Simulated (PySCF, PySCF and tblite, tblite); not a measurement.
**C6H6Br+: a path driven as a shift of bonds, and NMR exchange**

How fast is a shift of bonds in C6H6Br+ (`BrC1C=C[CH+]C=C1`), and when do the exchanging lines merge?

Programs: PySCF 2.14.0 with density-fitted response routines of our own, and tblite 0.8.0. All values are computed, except where a source is named. Atoms count from 0 throughout.

### 1 The molecule as given

13 atoms, charge 1, multiplicity 1; geometry from: force field or distance geometry start.

Bonds of the start (Å): Br0–C1 1.94, C1–C2 1.51, C1–C6 1.51, C1–H7 1.10, C2–C3 1.33, C2–H8 1.09, C3–C4 1.45, C3–H9 1.08, C4–C5 1.45, C4–H10 1.08, C5–C6 1.34, C5–H11 1.09, C6–H12 1.09.

### 2 GFN2-xTB relaxation, start minimum

Job settings and geometry (Å):

```
{"job": {"xc": "GFN2-xTB", "basis": "xTB", "kind": "relax"}, "charge": 1, "multiplicity": 1}
Br    -2.152900     0.141700    -1.877300
C     -1.306100     0.086700    -0.134300
C     -0.403900     1.293500    -0.009700
C      0.912100     1.217300     0.176300
C      1.517500    -0.098800     0.291500
C      0.748900    -1.317400     0.170300
C     -0.571600    -1.232300    -0.028800
H     -2.096000     0.133800     0.623500
H     -0.876500     2.271200    -0.082500
H      1.536800     2.088900     0.271300
H      2.588700    -0.167000     0.428200
H      1.263100    -2.272700     0.248100
H     -1.164500    -2.144300    -0.094400
```

Started as:

```
$ OMP_NUM_THREADS=1 python ens_run.py task.json out
```

This one command runs the whole study; its stages follow in the order run.

Log:

```text
step      E/eV     max force
  0    -529.45798    2.996
  1    -529.63133    1.350
  2    -529.69276    0.530
  3    -529.72100    0.285
  4    -529.73214    0.201
  5    -529.73646    0.178
  6    -529.74037    0.155
  7    -529.74377    0.120
  8    -529.74526    0.092
  9    -529.74598    0.076
 10    -529.74652    0.067
 11    -529.74696    0.057
 12    -529.74724    0.044
 13    -529.74744    0.040
 14    -529.74762    0.048
 15    -529.74778    0.038
 16    -529.74790    0.026
 17    -529.74800    0.027
 18    -529.74811    0.030
 19    -529.74825    0.030
 20    -529.74838    0.026
 21    -529.74846    0.020
 22    -529.74851    0.015
 23    -529.74855    0.015
 24    -529.74858    0.015
 25    -529.74861    0.019
 26    -529.74863    0.016
 27    -529.74864    0.009
 28    -529.74865    0.005
 29    -529.74865    0.004
 30    -529.74865    0.004
 31    -529.74866    0.004
 32    -529.74866    0.004
 33    -529.74866    0.002
 34    -529.73710    0.674
 35    -529.74511    0.206
 36    -529.74810    0.125
 37    -529.75025    0.075
 38    -529.75057    0.062
 39    -529.75096    0.041
 40    -529.75112    0.030
 41    -529.75123    0.023
 42    -529.75128    0.020
 43    -529.75133    0.017
 44    -529.75137    0.019
 45    -529.75141    0.020
 46    -529.75144    0.015
 47    -529.75146    0.014
 48    -529.75149    0.011
 49    -529.75151    0.010
 50    -529.75152    0.009
 51    -529.75153    0.008
 52    -529.75154    0.010
 53    -529.75155    0.009
 54    -529.75156    0.009
 55    -529.75157    0.008
 56    -529.75157    0.006
 57    -529.75158    0.008
 58    -529.75158    0.008
 59    -529.75159    0.005
 60    -529.75160    0.007
 61    -529.75160    0.009
 62    -529.75161    0.007
 63    -529.75162    0.005
 64    -529.75162    0.005
 65    -529.75162    0.007
 66    -529.75163    0.011
 67    -529.75164    0.013
 68    -529.75166    0.014
 69    -529.75169    0.015
 70    -529.75171    0.013
 71    -529.75173    0.013
 72    -529.75174    0.014
 73    -529.75176    0.012
 74    -529.75178    0.014
 75    -529.75179    0.013
 76    -529.75180    0.008
 77    -529.75180    0.004
 78    -529.75181    0.003
```

The energy fell by 0.294 eV, and the atoms moved 0.14 Å (root mean square).

### 3 Relaxed scan, to the middle

Job settings and geometry (Å):

```
{"job": {"xc": "GFN2-xTB", "basis": "xTB", "coordinate": [["d", [7, 1], 1], ["d", [7, 2], -1]], "kind": "drive"}, "charge": 1, "multiplicity": 1}
Br    -2.319122     0.158090    -1.905090
C     -1.132419     0.074512    -0.253868
C     -0.314300     1.267569    -0.079427
C      0.996550     1.159159     0.298370
C      1.577923    -0.104164     0.468068
C      0.837196    -1.280337     0.293129
C     -0.475634    -1.215490    -0.087877
H     -1.945599     0.124354     0.497991
H     -0.770880     2.231720    -0.256947
H      1.596922     2.046774     0.435167
H      2.629029    -0.173461     0.714578
H      1.316643    -2.239086     0.427165
H     -1.052370    -2.111179    -0.273942
```

Log:

```text
point  coordinate     E/eV
  0     -0.822     -529.72456
  1     -0.672     -529.65220
  2     -0.511     -529.55713
  3     -0.335     -529.48154
  4     -0.155     -529.46537
  5      0.022     -529.51710
```

The highest point is number 4, 6.0 kcal/mol above the first.

### 4 Relaxed scan, from the middle, back

Job settings and geometry (Å):

```
{"job": {"xc": "GFN2-xTB", "basis": "xTB", "coordinate": [["d", [7, 1], 1], ["d", [7, 2], -1]], "kind": "drive"}, "charge": 1, "multiplicity": 1}
Br    -2.706178     0.059484    -1.512247
C     -1.081351    -0.023982    -0.524069
C     -0.378890     1.213648    -0.163610
C      0.928295     1.121729     0.357659
C      1.498956    -0.108749     0.592628
C      0.808787    -1.290467     0.283692
C     -0.445833    -1.261629    -0.282912
H     -1.237818     0.636311     0.583051
H     -0.776754     2.171634    -0.477218
H      1.483484     2.031051     0.536769
H      2.506795    -0.172555     0.974614
H      1.289157    -2.243987     0.450012
H     -0.934386    -2.174364    -0.592748
```

Log:

```text
point  coordinate     E/eV
  0     -0.088     -529.47847
  1     -0.227     -529.46330
  2     -0.364     -529.48985
  3     -0.499     -529.55071
  4     -0.625     -529.62402
  5     -0.743     -529.69020
  6     -0.855     -529.73470
  7     -0.966     -529.75153
```

The highest point is number 1, 0.3 kcal/mol above the first.

### 5 Relaxed scan, from the middle, on

job is that of step 4.

Log:

```text
point  coordinate     E/eV
  0      0.181     -529.61531
  1      0.310     -529.73640
  2      0.437     -529.88059
  3      0.557     -530.03039
  4      0.670     -530.16671
  5      0.777     -530.27894
  6      0.879     -530.35989
  7      0.977     -530.40357
```

### 6 Nudged elastic band, leg 1

Job settings and geometry (Å):

```
{"job": {"xc": "GFN2-xTB", "basis": "xTB", "kind": "neb"}, "charge": 1, "multiplicity": 1}
Br    -2.318969     0.159198    -1.915179
C     -1.129553     0.074687    -0.267218
C     -0.312139     1.267758    -0.089730
C      0.996040     1.159683     0.297396
C      1.577101    -0.103393     0.469652
C      0.838225    -1.279724     0.287967
C     -0.472691    -1.215208    -0.099766
H     -1.942055     0.123730     0.485875
H     -0.766949     2.231822    -0.271786
H      1.594770     2.047748     0.438225
H      2.626585    -0.172577     0.722971
H      1.317390    -2.238692     0.422070
H     -1.047852    -2.111237    -0.289241
```

Log:

```text
image   E - E0 / eV
  0       0.0000
  1       0.0342
  2       0.2886
  3      -0.0844
  4      -0.5089
  5      -0.6290
  6      -0.6572
```

The highest point is number 2, 6.7 kcal/mol above the first.

### 7 Saddle search, leg 1

Job settings and geometry (Å):

```
{"job": {"xc": "GFN2-xTB", "basis": "xTB", "kind": "saddle"}, "charge": 1, "multiplicity": 1}
Br    -2.783932     0.077737    -1.534960
C     -1.160073    -0.000969    -0.510699
C     -0.421299     1.228718    -0.204208
C      0.866032     1.132776     0.329540
C      1.428921    -0.105049     0.575755
C      0.737441    -1.285405     0.269108
C     -0.516713    -1.250394    -0.291939
H     -1.379039     0.545018     0.553131
H     -0.834981     2.186702    -0.495696
H      1.429034     2.036429     0.512541
H      2.431934    -0.169612     0.971380
H      1.216243    -2.239076     0.433425
H     -1.013567    -2.156874    -0.607379
```

Log:

```text
step      E/eV     max force
  0    -529.46325   0.0640
  1    -529.46304   0.0014
lowest wavenumbers (cm-1): -861.9 151.7 220.4 280.0 337.1 426.9
```

Point group C1; 1 imaginary mode, 862i cm⁻¹, carried by H7, C1, C2. Steps downhill from it reached both ends.

### 8 DFT refinement, start: PBE0-D3(BJ)/def2-SVP

Job settings and geometry (Å):

```
{"job": {"xc": "PBE0", "basis": "def2-SVP", "kind": "refine"}, "charge": 1, "multiplicity": 1}
Br    -2.319122     0.158090    -1.905090
C     -1.132419     0.074512    -0.253868
C     -0.314300     1.267569    -0.079427
C      0.996550     1.159159     0.298370
C      1.577923    -0.104164     0.468068
C      0.837196    -1.280337     0.293129
C     -0.475634    -1.215490    -0.087877
H     -1.945599     0.124354     0.497991
H     -0.770880     2.231720    -0.256947
H      1.596922     2.046774     0.435167
H      2.629029    -0.173461     0.714578
H      1.316643    -2.239086     0.427165
H     -1.052370    -2.111179    -0.273942
```

Log:

```text
step      E/eV     max force
  0    -76329.00082   1.1278
  1    -76329.08154   0.4681
  2    -76329.10191   0.3133
  3    -76329.11186   0.2058
  4    -76329.11845   0.1289
  5    -76329.11977   0.2904
  6    -76329.12183   0.1672
  7    -76329.12243   0.1142
  8    -76329.12343   0.0633
  9    -76329.12362   0.0156
 10    -76329.12363   0.0170
 11    -76329.12364   0.0014
```

It took 3.7 min on 1 thread of Intel Xeon Platinum 8259CL at 2.50GHz, shared host; peak memory 0.69 GiB.

The energy fell by 0.123 eV, and the atoms moved 0.20 Å (root mean square).

**DFT refinement, saddle of leg 1: PBE0-D3(BJ)/def2-SVP**

Job settings and geometry (Å):

```
{"job": {"xc": "PBE0", "basis": "def2-SVP", "kind": "refine"}, "charge": 1, "multiplicity": 1}
Br    -2.780208     0.082455    -1.542839
C     -1.161120     0.000533    -0.507223
C     -0.418397     1.229477    -0.206444
C      0.866727     1.132404     0.328443
C      1.430089    -0.105446     0.574917
C      0.737393    -1.285527     0.270246
C     -0.517365    -1.250966    -0.289147
H     -1.388436     0.539175     0.552478
H     -0.836114     2.187435    -0.489277
H      1.429458     2.036572     0.509644
H      2.433561    -0.169117     0.968774
H      1.218523    -2.238888     0.432108
H     -1.014110    -2.158107    -0.601681
```

Log:

```text
step      E/eV     max force
  0    -76328.72088   1.1931
  1    -76328.80361   0.6953
  2    -76328.81671   0.2810
  3    -76328.81910   0.0489
  4    -76328.81919   0.0599
  5    -76328.81940   0.0139
```

It took 1.9 min on 1 thread of Intel Xeon Platinum 8259CL at 2.50GHz, shared host; peak memory 0.69 GiB.

Relaxing gained 0.099 eV and moved the atoms by 0.05 Å on average (rms).

**DFT refinement, end: PBE0-D3(BJ)/def2-SVP**

Job settings and geometry (Å):

```
{"job": {"xc": "PBE0", "basis": "def2-SVP", "kind": "refine"}, "charge": 1, "multiplicity": 1}
Br    -2.822117    -0.099227    -1.248340
C     -1.105773    -0.128532    -0.512879
C     -0.513792     1.139906    -0.061132
C      0.834809     1.044947     0.505530
C      1.488474    -0.145714     0.602524
C      0.867279    -1.324087     0.152239
C     -0.408247    -1.316148    -0.396586
H     -1.181528     1.636732     0.662704
H     -0.515305     1.876304    -0.882409
H      1.295210     1.961897     0.845854
H      2.481564    -0.198355     1.022279
H      1.395514    -2.264078     0.234482
H     -0.856187    -2.239850    -0.733029
```

Log:

```text
step      E/eV     max force
  0    -76329.58819   0.7527
  1    -76329.62650   0.2584
  2    -76329.62813   0.0499
  3    -76329.62817   0.0063
```

Run time: 71 s. Hardware: 1 thread of Intel Xeon Platinum 8259CL at 2.50GHz, shared host; peak memory 0.68 GiB.

Gain 0.040 eV; displacement 0.02 Å root mean square.

### 9 Shieldings, start: PBE0/pcSseg-1

Job settings and geometry (Å):

```
{"job": {"kind": "nmr", "xc": "PBE0", "basis": "pcSseg-1", "pop": false}, "charge": 1, "multiplicity": 1}
Br    -1.795375     0.123471    -2.028129
C     -1.193647     0.078179    -0.137177
C     -0.361267     1.279170     0.019034
C      0.982984     1.177538     0.260208
C      1.564392    -0.102962     0.372416
C      0.821737    -1.296553     0.253104
C     -0.524179    -1.221539     0.011555
H     -2.132322     0.137548     0.442328
H     -0.850100     2.252985    -0.080258
H      1.603375     2.070227     0.358761
H      2.642350    -0.173736     0.552893
H      1.321066    -2.262731     0.346194
H     -1.135073    -2.123133    -0.093613
```

Log:

```text
coarse grid: 53248 points
cycle   1  E = -2805.1663090588  dE =  8.636e-02  |g| = 7.361e-01  |ddm| = 3.533e+00
cycle   2  E = -2805.1556296334  dE =  1.068e-02  |g| = 5.080e-01  |ddm| = 8.536e-01
cycle   3  E = -2805.1842331053  dE = -2.860e-02  |g| = 2.367e-01  |ddm| = 6.145e-01
cycle   4  E = -2805.1982177249  dE = -1.398e-02  |g| = 7.021e-02  |ddm| = 2.611e-01
cycle   5  E = -2805.1992058694  dE = -9.881e-04  |g| = 2.131e-02  |ddm| = 6.550e-02
cycle   6  E = -2805.1993201613  dE = -1.143e-04  |g| = 2.893e-03  |ddm| = 1.863e-02
cycle   7  E = -2805.1993216079  dE = -1.447e-06  |g| = 1.384e-03  |ddm| = 5.298e-03
final grid: 112560 points
cycle   8  E = -2805.1993178105  dE =  5.223e-07  |g| = 2.091e-03  |ddm| = 4.730e-03
cycle   9  E = -2805.1993164503  dE =  1.360e-06  |g| = 3.179e-03  |ddm| = 6.263e-03
cycle  10  E = -2805.1993189156  dE = -2.465e-06  |g| = 2.906e-04  |ddm| = 3.579e-03
cycle  11  E = -2805.1993189370  dE = -2.142e-08  |g| = 5.791e-05  |ddm| = 2.721e-04
cycle  12  E = -2805.1993189380  dE = -9.622e-10  |g| = 1.367e-05  |ddm| = 6.663e-05
converged SCF energy = -2805.1993189380

GIAO shielding tensors (ppm)
atom      isotropic    diamagn.    paramagn.     s11        s22        s33       span
  0 Br    1882.031    3120.070   -1238.038    642.604   1267.721   3735.769   3093.166
  1 C      135.901     248.556    -112.656     90.506    147.531    169.665     79.159
  2 C      -11.767     253.862    -265.630   -147.363    -50.223    162.284    309.647
  3 C       46.651     252.254    -205.603    -60.503     25.908    174.548    235.051
  4 C       -2.706     253.596    -256.303   -113.050    -67.885    172.817    285.867
  5 C       46.638     252.256    -205.618    -60.530     25.900    174.543    235.073
  6 C      -11.765     253.859    -265.623   -147.357    -50.228    162.291    309.648
  7 H       25.574      27.161      -1.587     20.401     22.808     33.512     13.111
  8 H       22.032      28.479      -6.447     17.678     20.212     28.207     10.529
  9 H       22.950      28.026      -5.075     20.371     22.616     25.864      5.493
 10 H       21.993      27.591      -5.598     19.890     20.562     25.527      5.637
 11 H       22.950      28.026      -5.076     20.371     22.615     25.864      5.493
 12 H       22.032      28.478      -6.446     17.679     20.212     28.206     10.527
```

Wall time 27 s (1 thread of Intel Xeon Platinum 8259CL at 2.50GHz, shared host); peak memory 0.99 GiB.

In short: HOMO -12.75 eV, LUMO -9.14 eV.

### 10 Shieldings, saddle of leg 1: PBE0/pcSseg-1

Job settings and geometry (Å):

```
{"job": {"kind": "nmr", "xc": "PBE0", "basis": "pcSseg-1", "pop": false}, "charge": 1, "multiplicity": 1}
Br    -2.746670     0.098572    -1.527315
C     -1.144404     0.013985    -0.558958
C     -0.408751     1.225053    -0.258690
C      0.872176     1.139651     0.314366
C      1.438787    -0.101609     0.550985
C      0.738714    -1.290291     0.251285
C     -0.522089    -1.250717    -0.302259
H     -1.327498     0.503883     0.564840
H     -0.888579     2.185966    -0.466286
H      1.406609     2.061601     0.552651
H      2.439889    -0.163927     0.985060
H      1.206043    -2.257800     0.450024
H     -1.064228    -2.164367    -0.555703
```

Log:

```text
coarse grid: 53248 points
cycle   1  E = -2805.1335263632  dE =  2.736e-01  |g| = 7.723e-01  |ddm| = 3.671e+00
cycle   2  E = -2805.0743000708  dE =  5.923e-02  |g| = 7.056e-01  |ddm| = 1.371e+00
cycle   3  E = -2805.1571559778  dE = -8.286e-02  |g| = 3.279e-01  |ddm| = 1.063e+00
cycle   4  E = -2805.1855151539  dE = -2.836e-02  |g| = 6.421e-02  |ddm| = 3.514e-01
cycle   5  E = -2805.1861848779  dE = -6.697e-04  |g| = 2.123e-02  |ddm| = 6.251e-02
cycle   6  E = -2805.1862938896  dE = -1.090e-04  |g| = 4.542e-03  |ddm| = 2.102e-02
cycle   7  E = -2805.1862972396  dE = -3.350e-06  |g| = 2.157e-03  |ddm| = 6.606e-03
final grid: 112560 points
cycle   8  E = -2805.1863210435  dE =  2.938e-06  |g| = 3.900e-03  |ddm| = 6.815e-03
cycle   9  E = -2805.1863104111  dE =  1.063e-05  |g| = 7.225e-03  |ddm| = 1.112e-02
cycle  10  E = -2805.1863253516  dE = -1.494e-05  |g| = 3.426e-04  |ddm| = 7.229e-03
cycle  11  E = -2805.1863253788  dE = -2.710e-08  |g| = 3.329e-05  |ddm| = 3.722e-04
cycle  12  E = -2805.1863253790  dE = -2.269e-10  |g| = 1.882e-05  |ddm| = 5.440e-05
converged SCF energy = -2805.1863253790

GIAO shielding tensors (ppm)
atom      isotropic    diamagn.    paramagn.     s11        s22        s33       span
  0 Br    1836.800    3116.990   -1280.190   1301.682   1446.673   2762.046   1460.364
  1 C       68.284     256.127    -187.843     16.449     52.952    135.450    119.001
  2 C       39.057     252.820    -213.763    -50.914     15.957    152.128    203.041
  3 C       39.372     253.408    -214.037    -66.091     10.683    173.523    239.615
  4 C       25.975     253.404    -227.429    -90.145    -14.479    182.550    272.695
  5 C       34.360     253.692    -219.332    -77.040      5.597    174.524    251.564
  6 C       19.806     247.983    -228.177    -86.926     -8.871    155.215    242.141
  7 H       26.927      25.115       1.812     18.841     25.087     36.853     18.012
  8 H       22.696      29.044      -6.348     17.980     22.068     28.039     10.059
  9 H       22.615      28.377      -5.762     19.036     22.897     25.911      6.876
 10 H       22.256      28.125      -5.869     19.257     21.968     25.544      6.287
 11 H       22.477      27.950      -5.474     19.145     22.363     25.922      6.777
 12 H       22.163      28.580      -6.417     17.374     20.450     28.664     11.290
```

Wall time 36 s (1 thread of Intel Xeon Platinum 8259CL at 2.50GHz, shared host); peak memory 0.99 GiB.

Key values: HOMO -12.84 eV, LUMO -7.48 eV.

Orbitals, density, ELF and potential are computed afterwards from the orbital file.

Frontier orbitals at PBE0/pcSseg-1, with the share of their density that lies nearest to each atom:

```tsv
orbital	energy (eV)	lies on
HOMO	-12.84	Br0 66 %; C3, C6 about 8 % each; C4 6 %
LUMO	-7.48	C4 23 %; C2, C6 about 17 % each; H7 11 %
```

ELF in a plane through or near 12 of the atoms.

Values, 10 rows by 14 columns:
```
0.00 0.00 0.00 0.00 0.00 0.00 0.00 0.00 0.00 0.00 0.00 0.00 0.00 0.00
0.00 0.00 0.00 0.00 0.00 0.01 0.00 0.00 0.00 0.00 0.00 0.00 0.00 0.00
0.00 0.00 0.00 0.00 0.43 1.00 0.74 0.01 0.95 0.87 0.00 0.00 0.00 0.00
0.00 0.00 0.00 0.00 0.10 0.97 0.72 0.54 0.99 0.87 0.02 0.28 0.03 0.00
0.00 0.00 0.06 0.95 0.79 0.84 0.40 0.67 0.66 0.15 0.78 0.87 0.49 0.01
0.00 0.00 0.18 0.99 0.97 0.36 0.34 0.15 0.31 0.86 0.44 0.21 0.54 0.02
0.00 0.00 0.00 0.01 0.05 0.63 0.19 0.38 0.60 0.10 0.84 0.87 0.41 0.01
0.00 0.00 0.00 0.00 0.97 1.00 0.29 0.65 1.00 0.22 0.22 0.38 0.05 0.00
0.00 0.00 0.00 0.00 0.09 0.56 0.00 0.11 0.91 0.12 0.00 0.00 0.00 0.00
0.00 0.00 0.00 0.00 0.00 0.00 0.00 0.00 0.00 0.00 0.00 0.00 0.00 0.00
```
The map spans 11.4 Å across and 9.8 Å up, centred on the molecule. Atoms in the plane (x, y in Å): Br0 (3.1, -0.3), C1 (1.3, -0.1), C2 (0.6, 1.2), C3 (-0.8, 1.2), C4 (-1.5, 0.1), C5 (-0.9, -1.2), C6 (0.4, -1.3), H8 (1.2, 2.1), H9 (-1.3, 2.2), H10 (-2.6, 0.1), H11 (-1.5, -2.1), H12 (0.9, -2.3).

On the surface of density 0.002 e/bohr³ the electrostatic potential runs from 3.36 V near Br0 to 6.32 V near H7.

(Part 1 of 2 ends here.)
